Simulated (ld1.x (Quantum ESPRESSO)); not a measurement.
# Probing ld1.x with odd inputs (Ti, TM)

Aim: generate and test a potential, then make single odd or senseless changes to its input and see how the program answers each.

Program: ld1.x (Quantum ESPRESSO) 7.5. Reference atom: PBE, fully relativistic, spherical and spin-unpolarised. All values are calculated.

10 further runs of the same task are left out: 7 that didn't finish, 3 set aside as unsound or not needed.

### Step 1. Settings

Typed settings, in words:

```json
{"element": "titanium (Ti, Z = 22)", "type": "norm-conserving Troullier–Martins (Kleinman–Bylander form)", "frozen core": "[Ne]", "valence charge": "12", "reference configuration": "3s2 3p6 3d1 4s0 4p0 (charge +3)", "partial waves": "3s (bound): rc 1.60 bohr; 3p (bound): rc 1.45 bohr; 3d (bound): rc 2.40 bohr", "local potential": "all-electron potential smoothed inside 2.30 bohr (lloc = -1)", "core correction": "Bessel-smoothed model core, default radius (core density twice the valence density)"}
```

An earlier all-electron run gives the scale for the radii.

All-electron outer shells of the reference configuration (PBE, scalar-relativistic, ld1.x):

```json
{"shell": "2p", "level (eV)": "-478.22", "outermost node (bohr)": "–", "outermost maximum (bohr)": "0.22"}
{"shell": "3s", "level (eV)": "-95.04", "outermost node (bohr)": "0.40", "outermost maximum (bohr)": "0.87"}
{"shell": "3p", "level (eV)": "-70.92", "outermost node (bohr)": "0.37", "outermost maximum (bohr)": "0.89"}
{"shell": "3d", "level (eV)": "-34.69", "outermost node (bohr)": "–", "outermost maximum (bohr)": "0.92"}
{"shell": "4s", "level (eV)": "-26.44", "outermost node (bohr)": "1.20", "outermost maximum (bohr)": "2.39"}
{"shell": "4p", "level (eV)": "-20.90", "outermost node (bohr)": "1.30", "outermost maximum (bohr)": "2.67"}
{"shell": "4f", "level (eV)": "-8.70", "outermost node (bohr)": "–", "outermost maximum (bohr)": "4.25"}
```

### Step 2. The unchanged input

File Ti.in:

```
 &input
   title='Ti', zed=22., rel=2, dft='PBE', iswitch=3,
   config='[Ar] 3d1 4s0 4p0', rel_dist='average',
   nld=5, rlderiv=2.60, eminld=-9.0, emaxld=5.0, deld=0.04
 /
 &inputp
   pseudotype=2, tm=.true., lloc=-1, rcloc=2.30,
   nlcc=.true., new_core_ps=.true.,
   file_pseudopw='Ti.UPF', file_wfcaegen='ae.wfc', file_wfcncgen='nc.wfc', file_beta='beta', file_chi='chi'
 /
3
3S  1  0   2.00   0.00  1.60  1.60  0.0
3P  2  1   6.00   0.00  1.45  1.45  0.0
3D  3  2   1.00   0.00  2.40  2.40  0.0
 &test
   configts(1)='3s2 3p6 3d1 4s0 4p0'
 /
```

On the command line:

```console
$ ld1.x < Ti.in > Ti.out
```

What the program wrote to Ti.out (without the banner and most projector matrices):

```text
     Program LD1 v.7.5
     --------------------------- All-electron run ----------------------------

     Ti
     dirac relativistic calculation

     atomic number is 22.00
     dft =PBE   lsd =0 sic =0 latt =0  beta=0.20 tr2=1.0E-14
     Exchange-correlation= PBE
                           (   1   4   3   4   0   0   0)
     mesh =1177 r(mesh) = 100.37945 a.u. xmin = -7.00 dx = 0.01250
     1 Ry =  13.60569312 eV, c = 137.03599908

     n l j   nl                  e(Ry)          e(Ha)          e(eV)
     Spin orbit split results
     1 0 0.5 1S 1( 2.00)      -360.2600      -180.1300     -4901.5872
     2 0 0.5 2S 1( 2.00)       -41.9542       -20.9771      -570.8154
     2 1 0.5 2P 1( 2.00)       -35.4227       -17.7114      -481.9510
     2 1 1.5 2P 1( 4.00)       -34.9986       -17.4993      -476.1804
     3 0 0.5 3S 1( 2.00)        -6.9847        -3.4924       -95.0321
     3 1 0.5 3P 1( 2.00)        -5.2460        -2.6230       -71.3752
     3 1 1.5 3P 1( 4.00)        -5.1952        -2.5976       -70.6841
     3 2 1.5 3D 1( 0.40)        -2.5525        -1.2763       -34.7291
     3 2 2.5 3D 1( 0.60)        -2.5479        -1.2739       -34.6659
     4 0 0.5 4S 1( 0.00)        -1.9435        -0.9718       -26.4427
     4 1 0.5 4P 1( 0.00)        -1.5408        -0.7704       -20.9639
     4 1 1.5 4P 1( 0.00)        -1.5332        -0.7666       -20.8607
     Averaged results
     1 0     1S 1( 2.00)      -360.2600      -180.1300     -4901.5872
     2 0     2S 1( 2.00)       -41.9542       -20.9771      -570.8154
     2 1     2P 1( 6.00)       -35.1400       -17.5700      -478.1040
     3 0     3S 1( 2.00)        -6.9847        -3.4924       -95.0321
     3 1     3P 1( 6.00)        -5.2121        -2.6061       -70.9145
     3 2     3D 1( 1.00)        -2.5498        -1.2749       -34.6912
     4 0     4S 1( 0.00)        -1.9435        -0.9718       -26.4427
     4 1     4P 1( 0.00)        -1.5358        -0.7679       -20.8951

     final scf error:  5.0E-15 reached in  22 iterations

     Etot =   -1703.630406 Ry,    -851.815203 Ha,  -23179.072493 eV

     Ekin =    1720.389785 Ry,     860.194893 Ha,   23407.095470 eV
     Encl =   -4006.626216 Ry,   -2003.313108 Ha,  -54512.926753 eV
     Eh   =     664.823743 Ry,     332.411871 Ha,    9045.387824 eV
     Exc  =     -82.217718 Ry,     -41.108859 Ha,   -1118.629034 eV

     normalization and overlap integrals

     s(1S/1S) =  1.000000  <r> =   0.0696  <r2> =    0.0065  r(max) =   0.0455
     s(2S/2S) =  1.000000  <r> =   0.3247  <r2> =    0.1248  r(max) =   0.2682
     s(2P/2P) =  1.000000  <r> =   0.2881  <r2> =    0.1025  r(max) =   0.2196
     s(2P/2P) =  1.000000  <r> =   0.2907  <r2> =    0.1043  r(max) =   0.2196
     s(3S/3S) =  1.000000  <r> =   0.9925  <r2> =    1.1325  r(max) =   0.8685
     s(3P/3P) =  1.000000  <r> =   1.0519  <r2> =    1.2948  r(max) =   0.8904
     s(3P/3P) =  1.000000  <r> =   1.0591  <r2> =    1.3125  r(max) =   0.8904
     s(3D/3D) =  1.000000  <r> =   1.2619  <r2> =    1.9700  r(max) =   0.9245
     s(3D/3D) =  1.000000  <r> =   1.2642  <r2> =    1.9771  r(max) =   0.9245
     s(4S/4S) =  1.000000  <r> =   2.6151  <r2> =    7.6866  r(max) =   2.3904
     s(4P/4P) =  1.000000  <r> =   2.9467  <r2> =    9.8019  r(max) =   2.6750
     s(4P/4P) =  1.000000  <r> =   2.9599  <r2> =    9.8894  r(max) =   2.7087

     ------------------------ End of All-electron run ------------------------

     --------------------- Generating NC pseudopotential ---------------------

      Generating local potential from pseudized AE potential:
      Matching radius rcloc =   2.3000

      Local pseudo, rcloc= 2.302 Estimated cut-off energy=     4.25 Ry

      Computing core charge for nlcc:

       r > 0.52 : true rho core
      Core charge pseudized with two Bessel functions
      Integrated core pseudo-charge :   6.26

     Fully relativistic calculation: |psi|^2

     Wfc 3S LC norm =  0.99977153 SC norm =  0.00022846 missing  0.00000001

     Wfc 3P LC norm =  0.99980055 SC norm =  0.00019943 missing  0.00000002

     Wfc 3P LC norm =  0.99980267 SC norm =  0.00019727 missing  0.00000006

     Wfc 3D LC norm =  0.99987210 SC norm =  0.00012784 missing  0.00000006

     Wfc 3D LC norm =  0.99987251 SC norm =  0.00012675 missing  0.00000074

      Wfc   3S  rcut= 1.582  Using Troullier-Martins method

      Wfc   3P  rcut= 1.468  Using Troullier-Martins method

      Wfc   3P  rcut= 1.468  Using Troullier-Martins method

      Wfc   3D  rcut= 2.420  Using Troullier-Martins method

      Wfc   3D  rcut= 2.420  Using Troullier-Martins method

     ------------------- End of pseudopotential generation -------------------

     [... the all-electron block is printed once more ...]


     Computing logarithmic derivative in   2.59277
     Computing logarithmic derivative in   2.59277
     Computing the partial wave expansion
     R is outside the sphere for l=    0 j= 0.50
     R is outside the sphere for l=    1 j= 0.50
     R is outside the sphere for l=    1 j= 1.50
     R is outside the sphere for l=    2 j= 1.50
     R is outside the sphere for l=    2 j= 2.50

     ---------------------- Testing the pseudopotential ----------------------

     Ti
     dirac relativistic calculation

     atomic number is 22.00   valence charge is 12.00
     dft =PBE   lsd =0 sic =0 latt =0  beta=0.20 tr2=1.0E-14
     mesh =1177 r(mesh) = 100.37945 xmin = -7.00 dx = 0.01250

     n l  j  nl             e AE (Ry)       e PS (Ry)    De AE-PS (Ry)
     1 0 0.5 3S   1( 2.00)       -6.98473       -6.98473       -0.00000
     2 1 0.5 3P   1( 2.00)       -5.24598       -5.24598        0.00000
     2 1 1.5 3P   1( 4.00)       -5.19519       -5.19521        0.00002
     3 2 1.5 3D   1( 0.40)       -2.55254       -2.55254        0.00000
     3 2 2.5 3D   1( 0.60)       -2.54790       -2.54790        0.00000
     2 0 0.5 4S   1( 0.00)       -1.94350       -1.91830       -0.02521  !
     3 1 0.5 4P   1( 0.00)       -1.54082       -1.49376       -0.04706  !
     3 1 1.5 4P   1( 0.00)       -1.53324       -1.48776       -0.04548  !

     eps = 1.5E-16  iter =  9

     Etot =   -1703.630406 Ry,    -851.815203 Ha,  -23179.072493 eV
     Etotps =  -136.696674 Ry,     -68.348337 Ha,   -1859.853002 eV

     Ekin =      41.165786 Ry,      20.582893 Ha,     560.089046 eV
     Encl =    -174.006514 Ry,     -87.003257 Ha,   -2367.479229 eV
     Ehrt =      68.089681 Ry,      34.044840 Ha,     926.407303 eV
     Ecxc =     -37.965613 Ry,     -18.982807 Ha,    -516.548480 eV
     (Ecc =     -24.076299 Ry,     -12.038149 Ha,    -327.574732 eV)
     Epseu=     -33.980014 Ry,     -16.990007 Ha,    -462.321643 eV

     ---------------------- End of pseudopotential test ----------------------
```

Wall time 3.7 s (1 thread, shared host). (Generation and the later configuration tests together.)

(Part 1 of 3 ends here.)
